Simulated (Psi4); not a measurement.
# SnH3O (SMILES [OH][SnH2]): a chain of runs

We compute a structure relaxation (UHF/STO-3G), then the harmonic vibrations, then the energy (UMP2/def2-TZVPP) of SnH3O. 

The results are computed with Psi4 1.11.

### 1 The system as given

SnH3O: 5 atoms, total charge 0, spin state doublet. SMILES: `[OH][SnH2]`. All atoms were displaced at random from a relaxed shape. The run starts from this shape.

Bond lengths: O1–Sn2 1.973 Å, O1–H3 0.938 Å, Sn2–H4 1.663 Å, Sn2–H5 1.804 Å. Angles: O1–Sn2–H4 113.0°, O1–Sn2–H5 101.8°, Sn2–O1–H3 108.3°, H4–Sn2–H5 108.6°.

### 2 A structure relaxation at UHF/STO-3G (run 1)

The input, calc.py:

```python
import psi4

psi4.set_memory(1600000000)
psi4.set_num_threads(1)
psi4.set_output_file('h3osn.out', False)

geom = psi4.geometry("""
0 2
O      0.689938    -0.741701     0.897832
Sn     0.055496     0.237767    -0.693251
H      0.275457    -1.583383     0.910803
H     -1.585040     0.098482    -0.929430
H      0.429638     1.946081    -0.248544
""")

psi4.set_options(dict(basis='STO-3G', reference='uhf', geom_maxiter=60, scf_type='pk'))

energy_value, wavefunction = psi4.optimize("scf", molecule=geom, return_wfn=True)
print(f'total energy {energy_value:.8f} hartree = {energy_value * 27.211386:.5f} eV')
print(geom.to_string(dtype='xyz', units='Angstrom'))
```

Run with:

```console
$ python calc.py
```

h3osn.out:

```text
Psi4 1.11 release

gradient() will perform analytic gradient computation.

   => Loading Basis Set <=

    Name: STO-3G
    Role: ORBITAL
    Keyword: BASIS

         ---------------------------------------------------------
                                   SCF
                              UHF Reference
                        1 Threads,   1525 MiB Core
         ---------------------------------------------------------

  ==> Geometry <==

    Molecular point group: c1
    Full point group: C1

    Geometry (in Angstrom), charge = 0, multiplicity = 2:

       Center              X                  Y                   Z               Mass
    ------------   -----------------  -----------------  -----------------  -----------------
         O            0.568985726304    -0.864865832436     1.394740600462    15.994914619570
         SN          -0.065456273696     0.114602167564    -0.196342399538   119.902201630000
         H            0.154504726304    -1.706547832436     1.407711600462     1.007825032230
         H           -1.705992273696    -0.024682832436    -0.432521399538     1.007825032230
         H            0.308685726304     1.822916167564     0.248364600462     1.007825032230

  Running in c1 symmetry.

  Rotational constants: A =      2.72068  B =      0.27280  C =      0.25888 [cm^-1]
  Rotational constants: A =  81564.03921  B =   8178.48583  C =   7760.97329 [MHz]
  Nuclear repulsion =  156.552239244853780

  Charge       = 0
  Multiplicity = 2
  Electrons    = 61
  Nalpha       = 31
  Nbeta        = 30

  ==> Algorithm <==

  SCF Algorithm Type is PK.
  DIIS enabled.
  MOM disabled.
  Fractional occupation disabled.
  Guess Type is SAD.
  Energy threshold   = 1.00e-08
  Density threshold  = 1.00e-08
  Integral threshold = 1.00e-12

  ==> Primary Basis <==

  Basis Set: STO-3G
    Blend: STO-3G
    Number of shells: 17
    Number of basis functions: 35
    Number of Cartesian functions: 37
    Spherical Harmonics?: true
    Max angular momentum: 2

  ==> Integral Setup <==

  Using in-core PK algorithm.
   Calculation information:
      Number of atoms:                   5
      Number of AO shells:              17
      Number of primitives:             51
      Number of atomic orbitals:        37
      Number of basis functions:        35

      Integral cutoff                 1.00e-12
      Number of threads:                 1

  Performing in-core PK
  Using 397530 doubles for integral storage.
  We computed 10878 shell quartets total.
  Whereas there are 11781 unique shell quartets.

  ==> DiskJK: Disk-Based J/K Matrices <==

    J tasked:                  Yes
    K tasked:                  Yes
    wK tasked:                  No
    Memory [MiB]:             1144
    Schwarz Cutoff:          1E-12

  Minimum eigenvalue in the overlap matrix is 3.2356578191E-01.
  Reciprocal condition number of the overlap matrix is 1.6878180011E-01.
    Using symmetric orthogonalization.

  ==> Pre-Iterations <==

  SCF Guess: Superposition of Atomic Densities via on-the-fly atomic UHF (no occupation information).

   -------------------------
    Irrep   Nso     Nmo
   -------------------------
     A         35      35
   -------------------------
    Total      35      35
   -------------------------

  ==> Iterations <==

                        Total Energy        Delta E     RMS |[F,P]|

   @UHF iter SAD: -6035.20056865861625   -6.03520e+03   0.00000e+00
   @UHF iter   1: -6038.61577471637429   -3.41521e+00   1.26865e-02 ADIIS/DIIS
   @UHF iter   2: -6038.80955064857153   -1.93776e-01   3.54967e-03 ADIIS/DIIS
   @UHF iter   3: -6038.82406712857028   -1.45165e-02   1.08241e-03 ADIIS/DIIS
   @UHF iter   4: -6038.82782425581900   -3.75713e-03   6.36499e-04 ADIIS/DIIS
   @UHF iter   5: -6038.82959336713611   -1.76911e-03   2.26454e-04 ADIIS/DIIS
   @UHF iter   6: -6038.82983189200331   -2.38525e-04   8.96973e-05 DIIS
   @UHF iter   7: -6038.82987241120372   -4.05192e-05   4.20169e-05 DIIS
   @UHF iter   8: -6038.82988100360944   -8.59241e-06   2.17806e-05 DIIS
   @UHF iter   9: -6038.82988287740045   -1.87379e-06   1.00364e-05 DIIS
   @UHF iter  10: -6038.82988322518213   -3.47782e-07   4.84345e-06 DIIS
   @UHF iter  11: -6038.82988330735679   -8.21747e-08   1.98362e-06 DIIS
   @UHF iter  12: -6038.82988331806064   -1.07038e-08   6.59019e-07 DIIS
   @UHF iter  13: -6038.82988331909928   -1.03864e-09   8.76882e-08 DIIS
   @UHF iter  14: -6038.82988331913384   -3.45608e-11   2.63110e-08 DIIS
   @UHF iter  15: -6038.82988331913384    0.00000e+00   1.05941e-08 DIIS
   @UHF iter  16: -6038.82988331913111    2.72848e-12   5.27533e-09 DIIS
  Energy and wave function converged.

  ==> Post-Iterations <==

   @Spin Contamination Metric:   3.405163061E-03
   @S^2 Expected:                7.500000000E-01
   @S^2 Observed:                7.534051631E-01
   @S   Expected:                5.000000000E-01
   @S   Observed:                5.000000000E-01

    Orbital Energies [Eh]
    ---------------------

    Alpha Occupied:

       1A   -1029.859674     2A   -153.492105     3A   -145.322124
       4A   -145.321209     5A   -145.321042     6A    -29.569939
       7A    -26.553507     8A    -26.551581     9A    -26.551089
[... 6 lines of this table left out ...]
      28A     -0.376411    29A     -0.361975    30A     -0.329474
      31A     -0.202280

    Alpha Virtual:

      32A      0.380195    33A      0.445556    34A      0.482914
      35A      0.759003

    Beta Occupied:

       1A   -1029.858567     2A   -153.491072     3A   -145.320806
       4A   -145.320615     5A   -145.320347     6A    -29.567857
       7A    -26.550877     8A    -26.550415     9A    -26.549669
[... 6 lines of this table left out ...]
[... 20 lines left out ...]
    Two-Electron Energy =                2470.4501057364195731
[... 119 lines left out ...]
	                                 ==> Convergence Check <==
[... 110 lines left out ...]
   @UHF iter   0: -6038.91160687040974   -6.03891e+03   1.66879e-02
[... 4 lines left out ...]
   @UHF iter   5: -6038.84178495805008   -3.33414e-06   1.04241e-05 DIIS
[... 4 lines left out ...]
   @UHF iter  10: -6038.84178546018120   -1.44610e-10   6.89562e-08 DIIS
[... 7 lines left out ...]
   @S^2 Expected:                7.500000000E-01
[... 11 lines left out ...]
  @UHF Final Energy: -6038.84178546020303
[... 30 lines left out ...]
 Dipole X            :          0.0637950           -0.1960489           -0.1322539
[... 91 lines left out ...]
	   Step    Total Energy     Delta E     Max Force     RMS Force      Max Disp      RMS Disp
[... 74 lines left out ...]
   @UHF iter   2: -6038.84331726211622   -1.26845e-04   1.03933e-04 ADIIS/DIIS
[... 4 lines left out ...]
   @UHF iter   7: -6038.84334020715323   -1.15915e-08   3.62564e-07 DIIS
[... 4 lines left out ...]
  Energy and wave function converged.
[... 7 lines left out ...]
   @S   Observed:                5.000000000E-01
[... 14 lines left out ...]
    Two-Electron Energy =                2472.6346805063444663
[... 109 lines left out ...]
	                                 ==> Convergence Check <==
[... 79 lines left out ...]
   @UHF iter   0: -6038.85060511079064   -6.03885e+03   1.70330e-03
[... 4 lines left out ...]
   @UHF iter   5: -6038.84349365536127   -4.32065e-08   1.69662e-06 DIIS
[... 4 lines left out ...]
   @UHF iter  10: -6038.84349366959577   -3.63798e-12   1.42747e-08 DIIS
[... 7 lines left out ...]
   @S^2 Observed:                7.533210971E-01
[... 14 lines left out ...]
    Nuclear Repulsion Energy =            159.4133510444234219
[... 27 lines left out ...]
 Dipole Y            :          2.1840972           -2.4291700           -0.2450729
[... 92 lines left out ...]
	  Convergence Criteria     1.00e-06 *    3.00e-04 *             o    1.20e-03 *             o
[... 73 lines left out ...]
   @UHF iter   3: -6038.84352417804348   -9.09413e-06   4.93779e-06 DIIS
[... 4 lines left out ...]
   @UHF iter   8: -6038.84352424454210   -1.19144e-10   5.45070e-08 DIIS
[... 7 lines left out ...]
   @S^2 Expected:                7.500000000E-01
[... 11 lines left out ...]
  @UHF Final Energy: -6038.84352424456119
[... 30 lines left out ...]
 Dipole X            :          0.0743109           -0.1787305           -0.1044196
[... 91 lines left out ...]
	   Step    Total Energy     Delta E     Max Force     RMS Force      Max Disp      RMS Disp
[... 74 lines left out ...]
   @UHF iter   2: -6038.84351326185606   -8.79130e-05   1.08520e-04 ADIIS/DIIS
[... 4 lines left out ...]
   @UHF iter   7: -6038.84354309586433   -1.16233e-09   2.85017e-07 DIIS
[... 4 lines left out ...]
  Energy and wave function converged.
[... 7 lines left out ...]
   @S   Observed:                5.000000000E-01
[... 14 lines left out ...]
    Two-Electron Energy =                2472.8572931375351800
[... 109 lines left out ...]
	                                 ==> Convergence Check <==
[... 79 lines left out ...]
   @UHF iter   0: -6038.84331273862063   -6.03884e+03   4.15238e-04
[... 4 lines left out ...]
   @UHF iter   5: -6038.84355039918501   -2.56705e-08   1.24883e-06 DIIS
[... 4 lines left out ...]
   @UHF iter  10: -6038.84355040915852   -9.09495e-13   1.22302e-08 DIIS
[... 7 lines left out ...]
   @S^2 Observed:                7.532400765E-01
[... 14 lines left out ...]
    Nuclear Repulsion Energy =            159.3065938016522409
[... 27 lines left out ...]
 Dipole Y            :          2.1128024           -2.3842398           -0.2714375
[... 92 lines left out ...]
	  Convergence Criteria     1.00e-06 *    3.00e-04 *             o    1.20e-03 *             o
[... 73 lines left out ...]
   @UHF iter   3: -6038.84355057147786   -1.08285e-07   4.87960e-07 DIIS
[... 4 lines left out ...]
  Energy and wave function converged.
[... 7 lines left out ...]
   @S   Observed:                5.000000000E-01
[... 13 lines left out ...]
    Alpha Virtual:

      32A      0.389896    33A      0.491715    34A      0.512875
      35A      0.710136

    Beta Occupied:

       1A   -1029.866806     2A   -153.499463     3A   -145.329194
       4A   -145.329000     5A   -145.328739     6A    -29.575280
       7A    -26.558234     8A    -26.557821     9A    -26.556985
[... 6 lines of this table left out ...]
      28A     -0.374836    29A     -0.325296    30A     -0.319674

    Beta Virtual:

      31A      0.180717    32A      0.428265    33A      0.531522
      34A      0.534232    35A      0.713897

    Final Occupation by Irrep:
              A
    DOCC [    30 ]
    SOCC [     1 ]
    NA   [    31 ]
    NB   [    30 ]

  @UHF Final Energy: -6038.84355057199991

   => Energetics <=

    Nuclear Repulsion Energy =            159.2852782824842564
    One-Electron Energy =               -8671.0007341826967604
    Two-Electron Energy =                2472.8719053282120512
    Total Energy =                      -6038.8435505719999128

  UHF NO Occupations:
  HONO-2 :   29  A 1.9997669
  HONO-1 :   30  A 1.9987055
  HONO-0 :   31  A 1.0000000
  LUNO+0 :   32  A 0.0012945
  LUNO+1 :   33  A 0.0002331
  LUNO+2 :   34  A 0.0000764
  LUNO+3 :   35  A 0.0000168

Computation Completed

Properties will be evaluated at   0.000000,   0.000000,   0.000000 [a0]

Properties computed using the SCF density matrix

 Multipole Moments:

 ------------------------------------------------------------------------------------
     Multipole            Electronic (a.u.)      Nuclear  (a.u.)        Total (a.u.)
 ------------------------------------------------------------------------------------

 L = 1.  Multiply by 2.5417464519 to convert [e a0] to [Debye]
 Dipole X            :          0.0881095           -0.1555612           -0.0674518
 Dipole Y            :          2.1128457           -2.3848376           -0.2719919
 Dipole Z            :         -5.5271939            4.7140958           -0.8130982
 Magnitude           :                                                    0.8600337

 ------------------------------------------------------------------------------------

	total time  =          1 seconds =       0.02 minutes

         ------------------------------------------------------------
                                   SCF GRAD
         ------------------------------------------------------------

  ==> Geometry <==

    Molecular point group: c1
    Full point group: C1

    Geometry (in Angstrom), charge = 0, multiplicity = 2:

       Center              X                  Y                   Z               Mass
    ------------   -----------------  -----------------  -----------------  -----------------
         O            0.468253995789    -0.863044832441     1.412616628482    15.994914619570
         SN          -0.052241758832     0.116784762786    -0.197370795198   119.902201630000
         H            0.172453611069    -1.799257026714     1.297477406204     1.007825032230
         H           -1.662738890640    -0.071507969568    -0.391847271952     1.007825032230
         H            0.274021798543     1.673883830667     0.156568645022     1.007825032230

  Nuclear repulsion =  159.285278282484256

  ==> DirectJKGrad: Integral-Direct SCF Gradients <==

    Gradient:                    1
    J tasked:                  Yes
    K tasked:                  Yes
    wK tasked:                  No
    Integrals threads:           1
    Schwarz Cutoff:          1E-12

  -Total Gradient:
     Atom            X                  Y                   Z
    ------   -----------------  -----------------  -----------------
       1        0.000024579610    -0.000055827474     0.000052459101
       2        0.000008662351     0.000118957341    -0.000025924119
       3        0.000006134295    -0.000012969548     0.000018529432
       4       -0.000034901467    -0.000006251353    -0.000019189262
       5       -0.000004474810    -0.000043908756    -0.000025875372

	total time  =          0 seconds =       0.00 minutes

    			-----------------------------------------

    			 OPTKING 3.0: for geometry optimizations

    			        with contributions from

    			-----------------------------------------

	                            ===> Fragment 1 <==

	 Z (Atomic Numbers)          Masses                          Geom
	       8.000000            15.994915          0.88487181 -1.63091837  2.66945855
	      50.000000            119.902202        -0.09872262  0.22069122 -0.37297675
	       1.000000             1.007825          0.32589009 -3.40010301  2.45187695
	       1.000000             1.007825         -3.14212112 -0.13513048 -0.74048403
	       1.000000             1.007825          0.51782615  3.16318201  0.29587186

	 - Coordinate -           - BOHR/RAD -       - ANG/DEG -
	 R(1,2)           =         3.694906           1.955260
	 R(1,3)           =         1.868105           0.988559
	 R(2,4)           =         3.086089           1.633088
[... 6 lines of this table left out ...]
	 D(3,1,2,5)       =         3.005687         172.213202

	        --- Internal Coordinate Step in ANG or DEG, aJ/ANG or AJ/DEG ---
	-------------------------------------------------------------------------------
	           Coordinate      Previous         Force          Change          New
	           ----------      --------        ------          ------        ------
	               R(1,2)       1.95526       -0.00083       -0.00021       1.95505
	               R(1,3)       0.98856       -0.00007       -0.00000       0.98856
	               R(2,4)       1.63309       -0.00031       -0.00006       1.63303
[... 6 lines of this table left out ...]
	           D(3,1,2,5)     172.21320       -0.00000       -0.01526     172.19795
	-------------------------------------------------------------------------------

	                                 ==> Convergence Check <==

	Measures of convergence in internal coordinates in au.

	Criteria marked as inactive (o), active & met (*), and active & unmet ( ).

	----------------------------------------------------------------------------------------------
	   Step    Total Energy     Delta E     Max Force     RMS Force      Max Disp      RMS Disp
	----------------------------------------------------------------------------------------------
	  Convergence Criteria     1.00e-06 *    3.00e-04 *             o    1.20e-03 *             o
	----------------------------------------------------------------------------------------------
	     8   -6038.84355057   -1.63e-07 *    1.01e-04 *    4.48e-05 o    3.99e-04 *    2.09e-04 o  ~
	----------------------------------------------------------------------------------------------

Next Geometry in Ang
	Fragment 1 (Ang)

	    O   0.4682100245  -0.8629046323   1.4124799781
	   Sn  -0.0521435223   0.1166253771  -0.1974793222
	    H   0.1722878591  -1.7990823752   1.2973858804
	    H  -1.6626157712  -0.0716411209  -0.3916589208
	    H   0.2740101659   1.6738615160   0.1567169970

    Final optimized geometry and variables:
    Molecular point group: c1
    Full point group: C1

    Geometry (in Angstrom), charge = 0, multiplicity = 2:

    O            0.468253995789    -0.863044832441     1.412616628482
    SN          -0.052241758832     0.116784762786    -0.197370795198
    H            0.172453611069    -1.799257026714     1.297477406204
    H           -1.662738890640    -0.071507969568    -0.391847271952
    H            0.274021798543     1.673883830667     0.156568645022

[set-up sections that repeat, and orbital energies of the middle runs, are left out above]
```

Standard output:

```text
Optimizer: Optimization complete!
total energy -6038.84355057 hartree = -164325.30285 eV
5
0 2 H3OSn
O                     0.468253995789    -0.863044832441     1.412616628482
Sn                   -0.052241758832     0.116784762786    -0.197370795198
H                     0.172453611069    -1.799257026714     1.297477406204
H                    -1.662738890640    -0.071507969568    -0.391847271952
H                     0.274021798543     1.673883830667     0.156568645022
```

Wall time 12 s (1 thread of Intel Xeon Platinum 8259CL at 2.50GHz (Skylake/Cascade Lake), shared host); peak memory 0.21 GiB.

Steps, from the record of the run:

```tsv
step	energy from the first frame kept (eV)	largest force (eV/Å)
0	0.0000	3.7912
1	-0.3239	1.1705
2	-0.3662	0.3114
3	-0.3704	0.1101
4	-0.3712	0.0322
5	-0.3717	0.0379
6	-0.3719	0.0090
7	-0.3719	0.0063
```

After the run. Bond lengths: O1–Sn2 1.955 Å, O1–H3 0.989 Å, Sn2–H4 1.633 Å, Sn2–H5 1.630 Å. Angles: O1–Sn2–H4 107.6°, O1–Sn2–H5 104.3°, Sn2–O1–H3 107.4°, H4–Sn2–H5 109.5°.

(Part 1 of 2 ends here.)
